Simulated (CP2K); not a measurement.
# C2H6NSi (SMILES [N]=CC[SiH3]): a first try and a second

Aim: the energy of C2H6NSi at AM1.

Program for the calculation: CP2K 2026.2.

2 further runs of the same task are left out: 2 set aside as unsound or not needed.

## Step 1: The system as given

C2H6NSi: 10 atoms, total charge 0, spin state doublet. As SMILES, `[N]=CC[SiH3]`. The coordinates come from a GFN2-xTB relaxation.

Bond lengths: N1–C2 1.220 Å, C2–C3 1.502 Å, C3–Si4 1.914 Å, C2–H5 1.101 Å, C3–H6 1.090 Å, C3–H7 1.089 Å, Si4–H8 1.459 Å, Si4–H9 1.465 Å, Si4–H10 1.463 Å. Some angles: N1–C2–C3 127.6°, C2–C3–Si4 109.7°, N1–C2–H5 120.5°, C3–C2–H5 112.0°, C2–C3–H6 109.0°, C2–C3–H7 108.9°, Si4–C3–H6 110.2°, Si4–C3–H7 110.4°, C3–Si4–H8 109.3°, C3–Si4–H9 108.1°.

## Step 2: The input as first written

The input, molecule.xyz:

```xyz
10

N     -1.116690     0.480680    -2.135060
C     -0.663970     0.844300    -1.061680
C      0.575350     0.345840    -0.374370
Si     0.094560    -0.872990     1.020630
H     -1.184580     1.611640    -0.467420
H      1.118220     1.195840     0.038760
H      1.210640    -0.149100    -1.107830
H     -0.590990    -2.022380     0.440270
H     -0.779860    -0.168030     1.961250
H      1.337340    -1.265800     1.685450
```

The input, mol.inp:

```
&global
 project_name mol
 run_type ENERGY
 print_level MEDIUM
&end global
&force_eval
 method QUICKSTEP
 &dft
  charge 0
  multiplicity 2
  uks T
  &qs
   method DFT
   eps_default 1.0E-10
   &se
    &coulomb
     cutoff [angstrom] 50
     rc_range [angstrom] 0
    &end coulomb
    &exchange
     cutoff [angstrom] 50
     rc_range [angstrom] 0
    &end exchange
   &end se
  &end qs
  &poisson
   periodic NONE
   poisson_solver ANALYTIC
  &end poisson
  &scf
   scf_guess ATOMIC
   eps_scf 1.0E-07
   max_scf 80
   added_mos 2
   &diagonalization
    algorithm STANDARD
   &end diagonalization
   &mixing
    method DIRECT_P_MIXING
    alpha 0.4
   &end mixing
  &end scf
  &print
   &moments
    periodic F
    reference COM
    max_moment 1
   &end moments
   &mo ON
    energies T
    occupation_numbers T
    ndigits 6
    &each
     qs_scf 0
    &end each
    add_last NUMERIC
   &end mo
   &hirshfeld OFF
   &end hirshfeld
  &end print
 &end dft
 &subsys
  &cell
   abc [angstrom] 18.5 19.6 20.1
   periodic NONE
  &end cell
  &topology
   coord_file_name molecule.xyz
   coord_file_format XYZ
   &center_coordinates
   &end center_coordinates
  &end topology
 &end subsys
&end force_eval
```

Started as:

```bash
OMP_NUM_THREADS=1 cp2k.psmp -i mol.inp -o mol.out
```

The program printed:

```text
*******************************************************************************
 *   ___                                                                       *
 *  /   \                                                                      *
 * [ABORT]                                                                     *
 *  \___/                    invalid value for enumeration:DFT                 *
 *    |                                                                        *
 *  O/|                                                                        *
 * /| |                                                                        *
 * / \                                     input/input_enumeration_types.F:215 *
 *******************************************************************************

 ===== Routine Calling Stack =====

            6 val_create_parsing
            5 section_vals_parse
            4 section_vals_parse
            3 section_vals_parse
            2 section_vals_parse
            1 read_input

Program received signal SIGABRT: Process abort signal.

Backtrace for this error:
#0  0x5fec6435f957 in ???
#1  0x5fec84c14cac in __pthread_kill_implementation
#2  0x5fec84bbbfb7 in raise
#3  0x5fec84ba5d37 in abort
#4  0x5fec64a32d83 in ???
#5  0x5fec64a34297 in ???
#6  0x5fec64a34497 in ???
#7  0x5fec64b9226f in ???
#8  0x5fec64ba183b in ???
#9  0x5fec64ba367b in ???
#10  0x5fec64ba38f7 in ???
#11  0x5fec64ba38f7 in ???
#12  0x5fec64ba38f7 in ???
#13  0x5fec64479807 in ???
#14  0x5fec64ce4e8b in ???
#15  0x5fec64ce9d0b in ???
#16  0x5fec64400db3 in ???
#17  0x5fec643fef13 in ???
#18  0x5fec84ba6573 in __libc_start_call_main
#19  0x5fec84ba6657 in __libc_start_main_impl
#20  0x5fec643ff06f in ???
#21  0xffffffffffffffff in ???
```

Wall time 0.22 s (1 thread of Arm Neoverse V1, shared host).

## Step 3: Reading the log

The program refused the input.

The log says `\___/                    invalid value for enumeration:DFT`. The cause is that the keyword for the method is given a word that it doesn't take.

## Step 4: Second attempt

molecule.xyz is that of step 2.

The input, mol.inp:

```
&GLOBAL
 PROJECT_NAME mol
 RUN_TYPE ENERGY
 PRINT_LEVEL MEDIUM
&END GLOBAL

&FORCE_EVAL
 METHOD Quickstep
 &DFT
  MULTIPLICITY 2
  UKS T
  &QS
   METHOD AM1
   EPS_DEFAULT 1.0E-10
   &SE
    &COULOMB
     CUTOFF [angstrom] 50
     RC_RANGE [angstrom] 0
    &END COULOMB
    &EXCHANGE
     CUTOFF [angstrom] 50
     RC_RANGE [angstrom] 0
    &END EXCHANGE
   &END SE
  &END QS
  &POISSON
   PERIODIC NONE
   POISSON_SOLVER ANALYTIC
  &END POISSON
  &SCF
   SCF_GUESS ATOMIC
   EPS_SCF 1.0E-07
   MAX_SCF 80
   ADDED_MOS 2
   &DIAGONALIZATION
    ALGORITHM STANDARD
   &END DIAGONALIZATION
   &MIXING
    METHOD DIRECT_P_MIXING
    ALPHA 0.4
   &END MIXING
  &END SCF
  &PRINT
   &MOMENTS
    PERIODIC F
    REFERENCE COM
    MAX_MOMENT 1
   &END MOMENTS
   &MO ON
    ENERGIES T
    OCCUPATION_NUMBERS T
    NDIGITS 6
    &EACH
     QS_SCF 0
    &END EACH
    ADD_LAST NUMERIC
   &END MO
   &HIRSHFELD OFF
   &END HIRSHFELD
  &END PRINT
 &END DFT
 &SUBSYS
  &CELL
   ABC 18.5 19.6 20.1
   PERIODIC NONE
  &END CELL
  &TOPOLOGY
   COORD_FILE_NAME molecule.xyz
   COORD_FILE_FORMAT XYZ
   &CENTER_COORDINATES
   &END CENTER_COORDINATES
  &END TOPOLOGY
 &END SUBSYS
&END FORCE_EVAL
```

Started as:

```bash
OMP_NUM_THREADS=1 cp2k.psmp -i mol.inp -o mol.out
```

The program printed:

```text
CP2K| version string:                                       CP2K version 2026.2
[...]
 GLOBAL| Method name                                                        CP2K
[...]
 GLOBAL| Run type                                                         ENERGY
[...]
                             - Atoms:                                         10
[...]
                             - Spherical basis functions:                     22
[...]
 Number of electrons:                                                         12
[...]
     1 P_Mix/Diag. 0.40E+00    0.0     0.35589247       -16.9778559385 -1.70E+01
[...]
    28 DIIS/Diag.  0.65E-07    0.0     0.00000010       -23.0579623981 -2.20E-13
  *** SCF run converged in    28 steps ***
  Core-core repulsion energy [eV]:                           1318.89847431990188
  Core Hamiltonian energy [eV]:                              -952.06248618645498
  Two-electron integral energy [eV]:                        -1988.55010779421332
  Electronic energy [eV]:                                   -1946.33754008356141
  Total energy [eV]:                                         -627.43906576365987
  Atomic reference energy [eV]:                               629.39713393003467
  Heat of formation [kcal/mol]:                                45.15412818635798
[...]
 SE_DIPOLE| Moment [Debye]         -1.02354602      -0.41873401      -2.25931031
 SE_DIPOLE| Derivative [a.u.]       0.00000000       0.00000000       0.00000000
 ENERGY| Total FORCE_EVAL ( QS ) energy [hartree]            -23.057962398060290
[...]
```

Run time: 0.34 s. Hardware: 1 thread of Arm Neoverse V1, shared host.

## Step 5: Outcome

Level: AM1.

```
                          quantity          value
                      total energy   -23.05796 Eh
                     dipole moment         2.52 D
HOMO energy (highest over α and β)      -10.40 eV
 LUMO energy (lowest over α and β)        0.25 eV
                 heat of formation  45.2 kcal/mol
```
